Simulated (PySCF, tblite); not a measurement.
# C5H10O: Lewis adducts, NMR shifts

Aim: compute the Lewis adducts, NMR shifts of C5H10O (`CC[C@H](C)C=O`).

Computed with tblite 0.8.0 and PySCF 2.14.0 and routines of our own; the level stands in each step. Atoms count from 0.

### 1 The system as given

16 atoms, charge 0, multiplicity 1; geometry from: start built from the parent or by distance geometry.

### 2 Geometry optimisation with GFN2-xTB

Job settings and geometry (Å):

```
{"job": {"kind": "relax", "xc": "GFN2-xTB", "basis": "xTB"}, "charge": 0, "multiplicity": 1}
C      2.030900    -0.363200    -0.017100
C      0.579800    -0.603400    -0.513200
C     -0.441400     0.092400     0.376200
C     -1.860400    -0.418100     0.051600
C     -0.483600     1.599900     0.171600
O      0.157300     2.200700    -0.699900
H      2.145100    -0.684700     1.011700
H      2.288000     0.712400    -0.060800
H      2.733600    -0.916400    -0.636900
H      0.492900    -0.305000    -1.533300
H      0.407500    -1.698500    -0.469400
H     -0.245800    -0.076700     1.433400
H     -2.139800    -0.263700    -0.959900
H     -2.603000     0.068000     0.680900
H     -1.927200    -1.490000     0.275900
H     -1.149200     2.164000     0.866300
```

Run with:

```bash
> OMP_NUM_THREADS=1 python redox_run.py task.json out
```

This one command runs all jobs of the session in turn.

Standard output:

```text
step      E/eV     max force
  0    -540.00654    2.845
  1    -540.06165    3.670
  2    -540.12959    0.579
  3    -540.13711    0.244
  4    -540.14169    0.192
  5    -540.14515    0.248
  6    -540.14677    0.136
  7    -540.14774    0.070
  8    -540.14845    0.084
  9    -540.14891    0.077
 10    -540.14921    0.042
 11    -540.14946    0.057
 12    -540.14970    0.059
 13    -540.14990    0.038
 14    -540.15005    0.024
 15    -540.15017    0.032
 16    -540.15027    0.036
 17    -540.15037    0.027
 18    -540.15044    0.020
 19    -540.15050    0.023
 20    -540.15054    0.026
 21    -540.15060    0.020
 22    -540.15065    0.019
 23    -540.15070    0.014
 24    -540.15074    0.019
 25    -540.15077    0.014
 26    -540.15079    0.013
 27    -540.15082    0.016
 28    -540.15084    0.016
 29    -540.15087    0.016
 30    -540.15089    0.011
 31    -540.15090    0.010
```

The steps of the relaxation:

| step | energy from step 0 (eV) | largest force (eV/Å) |
| --- | --- | --- |
| 0 | 0.0000 | 2.8453 |
| 1 | -0.0551 | 3.6696 |
| 2 | -0.1231 | 0.5787 |
| 3 | -0.1306 | 0.2438 |
| 4 | -0.1352 | 0.1919 |
| 5 | -0.1386 | 0.2483 |
| 6 | -0.1402 | 0.1363 |
| 7 | -0.1412 | 0.0698 |
| 8 | -0.1419 | 0.0836 |
| 9 | -0.1424 | 0.0772 |
| 10 | -0.1427 | 0.0422 |
| 11 | -0.1429 | 0.0568 |
| 12 | -0.1432 | 0.0594 |
| 13 | -0.1434 | 0.0376 |
| 14 | -0.1435 | 0.0242 |
| 15 | -0.1436 | 0.0318 |
| 16 | -0.1437 | 0.0361 |
| 17 | -0.1438 | 0.0269 |
| 18 | -0.1439 | 0.0195 |
| 19 | -0.1440 | 0.0226 |
| 20 | -0.1440 | 0.0262 |
| 21 | -0.1441 | 0.0201 |
| 22 | -0.1441 | 0.0188 |
| 23 | -0.1442 | 0.0144 |
| 24 | -0.1442 | 0.0190 |
| 25 | -0.1442 | 0.0145 |
| 26 | -0.1443 | 0.0128 |
| 27 | -0.1443 | 0.0158 |
| 28 | -0.1443 | 0.0160 |
| 29 | -0.1443 | 0.0155 |
| 30 | -0.1444 | 0.0110 |
| 31 | -0.1444 | 0.0098 |

Distances of close pairs at the start and the end, largest changes first:

| bond | before (Å) | after (Å) | change (Å) |
| --- | --- | --- | --- |
| C4–O5 | 1.237 | 1.198 | -0.040 |
| C0–C1 | 1.552 | 1.524 | -0.028 |
| C3–H12 | 1.061 | 1.088 | +0.027 |
| C1–H9 | 1.066 | 1.091 | +0.025 |
| C0–H7 | 1.107 | 1.087 | -0.020 |
| C1–H10 | 1.109 | 1.092 | -0.017 |
| C2–C4 | 1.522 | 1.507 | -0.015 |
| C3–H14 | 1.097 | 1.087 | -0.010 |

The end geometry stands in the next job.

### 3 Infrared spectrum with GFN2-xTB

Job settings and geometry (Å):

```
{"job": {"kind": "ir", "xc": "GFN2-xTB", "basis": "xTB"}, "charge": 0, "multiplicity": 1}
C      2.014148    -0.350735    -0.013751
C      0.594360    -0.619271    -0.497805
C     -0.451222     0.087859     0.366013
C     -1.868793    -0.420209     0.076297
C     -0.452364     1.578731     0.148278
O      0.169372     2.175561    -0.683217
H      2.137843    -0.680148     1.016378
H      2.240142     0.710698    -0.067976
H      2.730285    -0.884845    -0.633130
H      0.491106    -0.270743    -1.526783
H      0.401533    -1.693980    -0.481914
H     -0.233256    -0.085057     1.426912
H     -2.117993    -0.260437    -0.970310
H     -2.600279     0.100920     0.690224
H     -1.934059    -1.484583     0.287417
H     -1.136020     2.114127     0.840544
```

Standard output:

```text
mode    cm-1     km/mol
  1      71.3      5.47
  2      92.4      0.19
  3     192.3      2.30
  4     206.5      0.47
  5     245.8      0.71
  6     291.5      4.82
  7     332.9      1.24
  8     454.0      0.54
  9     634.6      8.27
 10     811.9     26.69
 11     840.3      1.51
 12     883.9      5.95
 13     946.2     24.78
 14     990.1      7.55
 15    1042.4      2.13
 16    1074.5      0.63
 17    1098.1      2.45
 18    1129.9      0.05
 19    1181.5      4.62
 20    1240.8      4.57
 21    1259.9      1.03
 22    1314.7      2.01
 23    1347.9      5.31
 24    1388.6     21.25
 25    1407.6      1.85
 26    1417.3      3.47
 27    1479.5      0.32
 28    1494.5      4.69
 29    1498.8      5.04
 30    1502.0      1.13
 31    1506.3      4.07
 32    1795.8    278.06
 33    2729.9    160.66
 34    2915.2     26.16
 35    2976.5     37.14
 36    2995.8     15.06
 37    3024.9     49.78
 38    3032.1     36.15
 39    3037.9     32.12
 40    3042.6     38.03
 41    3043.5     24.41
 42    3054.4     23.55
ZPE 365.019  H(298)-E 387.729  G(298)-E 282.922 kJ/mol  S 351.52 J/(mol K)
```

The strongest bands and the atoms that carry them (share of the mass-weighted mode):

| cm⁻¹ | km/mol | atoms |
| --- | --- | --- |
| 812 | 26.7 | C4 20 %, C1 19 %, H10 15 %, H7 12 % |
| 1796 | 278.1 | C4 60 %, O5 39 % |
| 2730 | 160.7 | H15 94 % |
| 2976 | 37.1 | H10 84 % |
| 3025 | 49.8 | H6 88 % |
| 3032 | 36.1 | H13 87 % |
| 3038 | 32.1 | H12 48 %, H14 43 % |
| 3043 | 38.0 | H8 80 % |

### 4 Optimising the geometry at PBE0-D3(BJ)/ma-def2-SVP

Settings changed since step 3:

```diff
@@ -1,2 +1,2 @@
-{"job": {"kind": "ir", "xc": "GFN2-xTB", "basis": "xTB"}, "charge": 0, "multiplicity": 1}
+{"job": {"xc": "PBE0", "basis": "ma-def2-SVP", "d3": "d3bj", "grid": 1, "kind": "geom"}, "charge": 0, "multiplicity": 1}
 C      2.014148    -0.350735    -0.013751
```

Standard output:

```text
step   0  E = -271.26815718  max force = 0.017250
step   1  E = -271.26985397  max force = 0.002934
step   2  E = -271.26988363  max force = 0.000161
step   3  E = -271.26988380  max force = 0.000154
optimisation converged
```

Run time: 35 s. Hardware: 1 thread of Arm Neoverse V1, shared host; peak memory 0.62 GiB.

Along the way:

| step | energy from step 0 (eV) | largest force component (eV/Å) |
| --- | --- | --- |
| 0 | 0.0000 | 0.8870 |
| 1 | -0.0462 | 0.1509 |
| 2 | -0.0470 | 0.0083 |
| 3 | -0.0470 | 0.0079 |

Close pairs (by a distance rule), those that changed most:

| bond | before (Å) | after (Å) | change (Å) |
| --- | --- | --- | --- |
| C0–H6 | 1.089 | 1.102 | +0.014 |
| C3–H12 | 1.088 | 1.101 | +0.014 |
| C3–H13 | 1.088 | 1.101 | +0.013 |
| C0–H8 | 1.087 | 1.100 | +0.013 |
| C0–H7 | 1.087 | 1.100 | +0.013 |
| C3–H14 | 1.087 | 1.100 | +0.013 |
| C4–H15 | 1.111 | 1.123 | +0.012 |
| C2–H11 | 1.097 | 1.108 | +0.012 |

The final coordinates are the input of the step that follows.

| at the end point | value |
| --- | --- |
| point group (found at 0.08 Å tolerance) | C1 |
| rotational constants (GHz, main isotopes) | 3.972, 3.219, 2.013 |
| dipole moment (D) | 2.80 |

### 5 Single point (C₅H₁₀O): wB97X-D3(BJ)/ma-def2-TZVP

Geometry: PBE0-D3(BJ)/ma-def2-SVP.

Job settings and geometry (Å):

```
{"job": {"kind": "sp", "xc": "wB97X", "basis": "ma-def2-TZVP", "d3": "d3bj", "grid": 2}, "charge": 0, "multiplicity": 1}
C      2.029986    -0.344932    -0.042772
C      0.601980    -0.609276    -0.496027
C     -0.458799     0.080991     0.353611
C     -1.876467    -0.423213     0.064729
C     -0.460632     1.583088     0.201742
O      0.161603     2.204924    -0.619135
H      2.187059    -0.676020     0.996795
H      2.277026     0.724924    -0.101212
H      2.751416    -0.886151    -0.673117
H      0.476811    -0.286658    -1.543287
H      0.402401    -1.694020    -0.480066
H     -0.254215    -0.105266     1.426998
H     -2.129813    -0.288817    -0.998630
H     -2.633391     0.107895     0.663108
H     -1.957318    -1.494797     0.299000
H     -1.138537     2.119399     0.918176
```

Standard output:

```text
coarse grid: 12720 points
cycle   1  E = -271.8807256979  dE =  8.093e-01  |g| = 7.979e-01  |ddm| = 2.817e+00
cycle   2  E = -271.7647072463  dE =  1.160e-01  |g| = 1.196e+00  |ddm| = 1.638e+00
cycle   3  E = -272.0138575953  dE = -2.492e-01  |g| = 4.518e-02  |ddm| = 1.043e+00
cycle   4  E = -272.0144506209  dE = -5.930e-04  |g| = 2.559e-02  |ddm| = 1.068e-01
cycle   5  E = -272.0146200797  dE = -1.695e-04  |g| = 6.462e-03  |ddm| = 4.122e-02
cycle   6  E = -272.0146369507  dE = -1.687e-05  |g| = 1.930e-03  |ddm| = 1.720e-02
cycle   7  E = -272.0146389662  dE = -2.016e-06  |g| = 7.333e-04  |ddm| = 7.991e-03
final grid: 120968 points
cycle   8  E = -272.0014142339  dE = -5.429e-05  |g| = 5.061e-03  |ddm| = 7.193e-02
cycle   9  E = -272.0014127807  dE =  1.453e-06  |g| = 6.059e-03  |ddm| = 1.061e-02
cycle  10  E = -272.0014189078  dE = -6.127e-06  |g| = 6.179e-04  |ddm| = 3.913e-03
cycle  11  E = -272.0014189746  dE = -6.683e-08  |g| = 2.323e-04  |ddm| = 1.019e-03
cycle  12  E = -272.0014189883  dE = -1.363e-08  |g| = 2.131e-05  |ddm| = 4.191e-04
cycle  13  E = -272.0014189885  dE = -2.558e-10  |g| = 8.639e-06  |ddm| = 1.433e-04
converged SCF energy = -272.0014189885
```

Run time: 20 s. Hardware: 1 thread of Arm Neoverse V1, shared host; peak memory 1.1 GiB.

### 6 Relaxing the molecule with GFN2-xTB

This step treats C₅H₁₁O−, `CC[C@H](C)C[O-]`.

Job settings and geometry (Å):

```
{"job": {"kind": "relax", "xc": "GFN2-xTB", "basis": "xTB"}, "charge": -1, "multiplicity": 1}
C      2.046200    -0.351000    -0.048100
C      0.591300    -0.600600    -0.519000
C     -0.441400     0.073400     0.356800
C     -1.879000    -0.408600     0.044100
C     -0.463900     1.579200     0.213100
O      0.150600     2.203200    -0.627900
H      2.187500    -0.670200     0.985800
H      2.288500     0.733900    -0.096200
H      2.760400    -0.893000    -0.674300
H      0.467500    -0.289300    -1.538000
H      0.395500    -1.698000    -0.486900
H     -0.262700    -0.112000     1.426900
H     -2.141000    -0.286500    -0.982000
H     -2.626000     0.106000     0.654200
H     -1.964800    -1.477900     0.299500
H     -1.144900     2.121300     0.939200
H     -1.219700     1.686900    -0.587700
```

Standard output:

```text
step      E/eV     max force
  0    -554.91094   16.428
  1    -557.05312    5.681
  2    -557.69263    3.510
  3    -558.43401    1.490
  4    -558.50143    0.891
  5    -558.59839    0.824
  6    -558.62721    0.700
  7    -558.65427    0.383
  8    -558.66617    0.404
  9    -558.69258    0.498
 10    -558.71123    0.399
 11    -558.72474    0.257
 12    -558.73154    0.187
 13    -558.73849    0.290
 14    -558.74650    0.288
 15    -558.75506    0.297
 16    -558.76312    0.227
 17    -558.76973    0.175
 18    -558.77430    0.136
 19    -558.77708    0.102
 20    -558.77909    0.101
 21    -558.78124    0.137
 22    -558.78385    0.155
 23    -558.78663    0.129
 24    -558.78916    0.149
 25    -558.79175    0.164
 26    -558.79505    0.157
 27    -558.79912    0.159
 28    -558.80368    0.183
 29    -558.80896    0.184
 30    -558.81591    0.223
 31    -558.82483    0.253
 32    -558.83372    0.238
 33    -558.83938    0.134
 34    -558.84133    0.249
 35    -558.84386    0.214
 36    -558.84704    0.127
 37    -558.85090    0.082
 38    -558.85561    0.112
 39    -558.85916    0.146
 40    -558.86214    0.144
 41    -558.86514    0.125
 42    -558.86779    0.087
 43    -558.86943    0.084
 44    -558.87088    0.093
 45    -558.87229    0.087
 46    -558.87364    0.096
 47    -558.87479    0.074
 48    -558.87561    0.078
 49    -558.87637    0.062
 50    -558.87705    0.063
 51    -558.87779    0.060
 52    -558.87816    0.047
 53    -558.87860    0.064
 54    -558.87903    0.066
 55    -558.87952    0.073
 56    -558.87987    0.044
 57    -558.88009    0.033
 58    -558.88029    0.042
 59    -558.88054    0.062
 60    -558.88078    0.055
 61    -558.88093    0.028
 62    -558.88102    0.025
 63    -558.88111    0.027
 64    -558.88122    0.035
 65    -558.88134    0.029
 66    -558.88145    0.022
 67    -558.88155    0.026
 68    -558.88168    0.037
 69    -558.88187    0.048
 70    -558.88210    0.045
 71    -558.88231    0.033
 72    -558.88247    0.032
 73    -558.88260    0.036
 74    -558.88273    0.035
 75    -558.88285    0.030
 76    -558.88294    0.024
 77    -558.88301    0.020
 78    -558.88306    0.022
 79    -558.88311    0.022
 80    -558.88315    0.020
 81    -558.88317    0.011
 82    -558.88318    0.007
```

The steps of the relaxation: (not every step is listed)

| step | energy from step 0 (eV) | largest force (eV/Å) |
| --- | --- | --- |
| 0 | 0.0000 | 16.4281 |
| 1 | -2.1422 | 5.6814 |
| 2 | -2.7817 | 3.5098 |
| 3 | -3.5231 | 1.4903 |
| 4 | -3.5905 | 0.8913 |
| 5 | -3.6875 | 0.8241 |
| 6 | -3.7163 | 0.7003 |
| 7 | -3.7433 | 0.3827 |
| 8 | -3.7552 | 0.4044 |
| 14 | -3.8356 | 0.2879 |
| 20 | -3.8682 | 0.1006 |
| 26 | -3.8841 | 0.1573 |
| 32 | -3.9228 | 0.2376 |
| 38 | -3.9447 | 0.1116 |
| 44 | -3.9599 | 0.0925 |
| 50 | -3.9661 | 0.0628 |
| 56 | -3.9689 | 0.0436 |
| 62 | -3.9701 | 0.0253 |
| 68 | -3.9707 | 0.0369 |
| 74 | -3.9718 | 0.0354 |
| 77 | -3.9721 | 0.0203 |
| 78 | -3.9721 | 0.0216 |
| 79 | -3.9722 | 0.0224 |
| 80 | -3.9722 | 0.0203 |
| 81 | -3.9722 | 0.0114 |
| 82 | -3.9722 | 0.0071 |

Distances of close pairs at the start and the end, largest changes first:

| bond | before (Å) | after (Å) | change (Å) |
| --- | --- | --- | --- |
| C4–O5 | 1.214 | 1.305 | +0.091 |
| C2–C4 | 1.513 | 1.586 | +0.074 |
| C4–H16 | 1.106 | 1.152 | +0.045 |
| C0–C1 | 1.549 | 1.523 | -0.026 |
| C3–H12 | 1.066 | 1.091 | +0.025 |
| C2–C3 | 1.548 | 1.525 | -0.023 |
| C1–H9 | 1.073 | 1.095 | +0.022 |
| C4–H15 | 1.134 | 1.151 | +0.018 |

The final coordinates are the input of the step that follows.

### 7 Infrared spectrum with GFN2-xTB

Job settings and geometry (Å):

```
{"job": {"kind": "ir", "xc": "GFN2-xTB", "basis": "xTB"}, "charge": -1, "multiplicity": 1}
C      1.941382    -0.273282    -0.147528
C      0.517278    -0.684957    -0.497595
C     -0.488197     0.081959     0.360966
C     -1.892680    -0.478591     0.163012
C     -0.445641     1.632017     0.026039
O      0.666847     2.260397     0.291824
H      2.253478    -0.721932     0.795916
H      1.913115     0.818771    -0.028779
H      2.650987    -0.563231    -0.924062
H      0.321657    -0.448688    -1.548849
H      0.379582    -1.772727    -0.374715
H     -0.203454    -0.027691     1.414488
H     -2.199612    -0.356886    -0.876483
H     -2.609844     0.050228     0.790766
H     -1.937584    -1.543799     0.409701
H     -1.357645     2.059078     0.583608
H     -0.765478     1.686185    -1.078897
```

Standard output:

```text
mode    cm-1     km/mol
  1     111.8      4.75
  2     170.2      7.61
  3     195.7      0.45
  4     252.4     46.62
  5     310.5      0.76
  6     315.2      2.35
  7     378.7      4.82
  8     414.2      0.81
  9     517.9      5.29
 10     783.1     74.55
 11     841.3      3.81
 12     898.9     18.02
 13     944.6     24.35
 14    1001.8      0.21
 15    1026.7     15.90
 16    1079.2      2.40
 17    1117.7     23.94
 18    1141.2     27.74
 19    1185.6      9.21
 20    1201.5    381.23
 21    1244.8     13.73
 22    1283.7      5.99
 23    1296.8      4.18
 24    1318.1     12.92
 25    1351.9     18.79
 26    1389.3     18.27
 27    1396.1     29.64
 28    1404.9    104.02
 29    1481.5     19.89
 30    1497.7      1.29
 31    1506.6     28.88
 32    1512.4      2.55
 33    1515.1     71.53
 34    1517.4      5.38
 35    2109.8    593.06
 36    2319.5    485.29
 37    2800.6    274.90
 38    2850.0     91.69
 39    2909.9     67.05
 40    2927.8    156.95
 41    2930.7     59.41
 42    2971.0    139.37
 43    2986.3     93.42
 44    2992.1    128.98
 45    2997.6     57.02
ZPE 385.197  H(298)-E 407.067  G(298)-E 304.385 kJ/mol  S 344.40 J/(mol K)
```

Which atoms move in the most intense modes:

| cm⁻¹ | km/mol | atoms |
| --- | --- | --- |
| 1202 | 381.2 | C4 51 %, O5 37 % |
| 1405 | 104.0 | H15 34 %, H16 23 % |
| 2110 | 593.1 | H16 47 %, H15 46 % |
| 2320 | 485.3 | H15 49 %, H16 48 % |
| 2801 | 274.9 | H10 83 % |
| 2928 | 156.9 | H14 87 % |
| 2971 | 139.4 | H8 85 % |
| 2992 | 129.0 | H6 86 % |

### 8 Optimising the geometry at PBE0-D3(BJ)/ma-def2-SVP

This step treats C5H11O−, `CC[C@H](C)C[O-]`.

Settings changed since step 7:

```diff
@@ -1,2 +1,2 @@
-{"job": {"kind": "ir", "xc": "GFN2-xTB", "basis": "xTB"}, "charge": -1, "multiplicity": 1}
+{"job": {"xc": "PBE0", "basis": "ma-def2-SVP", "d3": "d3bj", "grid": 1, "kind": "geom"}, "charge": -1, "multiplicity": 1}
 C      1.941382    -0.273282    -0.147528
```

Standard output:

```text
step   0  E = -271.86559538  max force = 0.015219
step   1  E = -271.86861315  max force = 0.003366
step   2  E = -271.86879305  max force = 0.000669
step   3  E = -271.86881303  max force = 0.000266
step   4  E = -271.86880649  max force = 0.000296
step   5  E = -271.86880472  max force = 0.000350
step   6  E = -271.86880763  max force = 0.000155
step   7  E = -271.86880901  max force = 0.000136
step   8  E = -271.86881005  max force = 0.000093
step   9  E = -271.86881059  max force = 0.000073
step  10  E = -271.86881089  max force = 0.000074
step  11  E = -271.86881121  max force = 0.000069
optimisation converged
```

Run time: 1.9 min. Hardware: 1 thread of Arm Neoverse V1, shared host; peak memory 0.66 GiB.

Along the way:

| step | energy from step 0 (eV) | largest force component (eV/Å) |
| --- | --- | --- |
| 0 | 0.0000 | 0.7826 |
| 1 | -0.0821 | 0.1731 |
| 2 | -0.0870 | 0.0344 |
| 3 | -0.0876 | 0.0137 |
| 4 | -0.0874 | 0.0152 |
| 5 | -0.0873 | 0.0180 |
| 6 | -0.0874 | 0.0080 |
| 7 | -0.0874 | 0.0070 |
| 8 | -0.0875 | 0.0048 |
| 9 | -0.0875 | 0.0038 |
| 10 | -0.0875 | 0.0038 |
| 11 | -0.0875 | 0.0035 |

Close pairs (by a distance rule), those that changed most:

| bond | before (Å) | after (Å) | change (Å) |
| --- | --- | --- | --- |
| C2–C4 | 1.586 | 1.568 | -0.019 |
| C4–O5 | 1.305 | 1.322 | +0.017 |
| C3–H12 | 1.091 | 1.105 | +0.015 |
| C0–H6 | 1.090 | 1.105 | +0.014 |
| C0–H8 | 1.091 | 1.105 | +0.014 |
| C3–H13 | 1.090 | 1.104 | +0.014 |
| C1–H9 | 1.095 | 1.108 | +0.013 |
| C2–H11 | 1.097 | 1.109 | +0.012 |

The end geometry stands in the next job.

| at the end point | value |
| --- | --- |
| point group (found at 0.08 Å tolerance) | C1 |
| rotational constants (GHz, main isotopes) | 3.723, 3.257, 1.902 |

### 9 Single point (C₅H₁₁O−): wB97X-D3(BJ)/ma-def2-TZVP

Geometry: PBE0-D3(BJ)/ma-def2-SVP.

Job settings and geometry (Å):

```
{"job": {"kind": "sp", "xc": "wB97X", "basis": "ma-def2-TZVP", "d3": "d3bj", "grid": 2}, "charge": -1, "multiplicity": 1}
C      2.014233    -0.159582    -0.116261
C      0.606837    -0.482162    -0.600014
C     -0.493692     0.043498     0.323504
C     -1.815098    -0.662567     0.054548
C     -0.653807     1.598011     0.200399
O      0.432860     2.324862     0.396790
H      2.242536    -0.701641     0.818933
H      2.048537     0.923828     0.095023
H      2.780849    -0.436724    -0.862707
H      0.450610    -0.026226    -1.597832
H      0.492689    -1.576966    -0.743917
H     -0.189031    -0.160363     1.370488
H     -2.117478    -0.530221    -1.000279
H     -2.622465    -0.241805     0.678999
H     -1.762019    -1.748692     0.250697
H     -1.526999     1.833190     0.903845
H     -1.133398     1.723651    -0.836808
```

Standard output:

```text
coarse grid: 13336 points
cycle   1  E = -272.4113036096  dE =  6.697e-01  |g| = 9.657e-01  |ddm| = 2.825e+00
cycle   2  E = -268.0460756995  dE =  4.365e+00  |g| = 2.876e+00  |ddm| = 6.197e+03
cycle   3  E = -272.5375538615  dE = -4.491e+00  |g| = 5.266e-01  |ddm| = 6.197e+03
cycle   4  E = -272.5944895206  dE = -5.694e-02  |g| = 3.068e-01  |ddm| = 1.149e+00
cycle   5  E = -272.6158239229  dE = -2.133e-02  |g| = 5.162e-02  |ddm| = 1.464e+00
cycle   6  E = -272.6167995013  dE = -9.756e-04  |g| = 1.273e-02  |ddm| = 1.015e+00
cycle   7  E = -272.6168430405  dE = -4.354e-05  |g| = 7.592e-03  |ddm| = 3.163e-01
cycle   8  E = -272.6168552155  dE = -1.217e-05  |g| = 2.508e-03  |ddm| = 1.052e-01
cycle   9  E = -272.6168570865  dE = -1.871e-06  |g| = 9.577e-04  |ddm| = 7.633e-02
final grid: 126344 points
cycle  10  E = -272.6041210243  dE = -6.147e-05  |g| = 5.908e-03  |ddm| = 1.244e-01
cycle  11  E = -272.6041192138  dE =  1.811e-06  |g| = 6.961e-03  |ddm| = 4.947e-02
cycle  12  E = -272.6041273423  dE = -8.129e-06  |g| = 5.993e-04  |ddm| = 3.235e-02
cycle  13  E = -272.6041274115  dE = -6.920e-08  |g| = 2.608e-04  |ddm| = 4.801e-03
cycle  14  E = -272.6041274306  dE = -1.904e-08  |g| = 3.651e-05  |ddm| = 2.241e-03
cycle  15  E = -272.6041274313  dE = -7.536e-10  |g| = 1.697e-05  |ddm| = 9.304e-04
converged SCF energy = -272.6041274313
```

It took 24 s on 1 thread of Arm Neoverse V1, shared host; peak memory 1.1 GiB.

### 10 Single point (C₅H₁₁O−): wB97X-D3(BJ)/ma-def2-TZVP in dichloromethane

Geometry: PBE0-D3(BJ)/ma-def2-SVP.

Settings changed since step 9:

```diff
@@ -1,2 +1,2 @@
-{"job": {"kind": "sp", "xc": "wB97X", "basis": "ma-def2-TZVP", "d3": "d3bj", "grid": 2}, "charge": -1, "multiplicity": 1}
+{"job": {"kind": "sp", "xc": "wB97X", "basis": "ma-def2-TZVP", "d3": "d3bj", "grid": 2, "solvent": "dichloromethane"}, "charge": -1, "multiplicity": 1}
 C      2.014233    -0.159582    -0.116261
```

Standard output:

```text
final grid: 126344 points
cycle   1  E = -272.6929378612  dE = -4.185e-03  |g| = 4.704e-02  |ddm| = 2.994e+00
cycle   2  E = -272.6932272755  dE = -2.894e-04  |g| = 5.106e-02  |ddm| = 5.506e-01
cycle   3  E = -272.6936852046  dE = -4.579e-04  |g| = 6.870e-03  |ddm| = 1.482e-01
cycle   4  E = -272.6937187099  dE = -3.351e-05  |g| = 3.900e-03  |ddm| = 1.470e-01
cycle   5  E = -272.6937255329  dE = -6.823e-06  |g| = 7.950e-04  |ddm| = 4.570e-02
cycle   6  E = -272.6937262153  dE = -6.824e-07  |g| = 2.934e-04  |ddm| = 8.095e-03
cycle   7  E = -272.6937263391  dE = -1.238e-07  |g| = 1.027e-04  |ddm| = 4.985e-03
cycle   8  E = -272.6937263494  dE = -1.025e-08  |g| = 3.436e-05  |ddm| = 1.326e-03
cycle   9  E = -272.6937263505  dE = -1.166e-09  |g| = 7.878e-06  |ddm| = 5.703e-04
converged SCF energy = -272.6937263505
```

It took 23 s on 1 thread of Arm Neoverse V1, shared host; peak memory 1.4 GiB.

(Continued in part 2 of 3.)
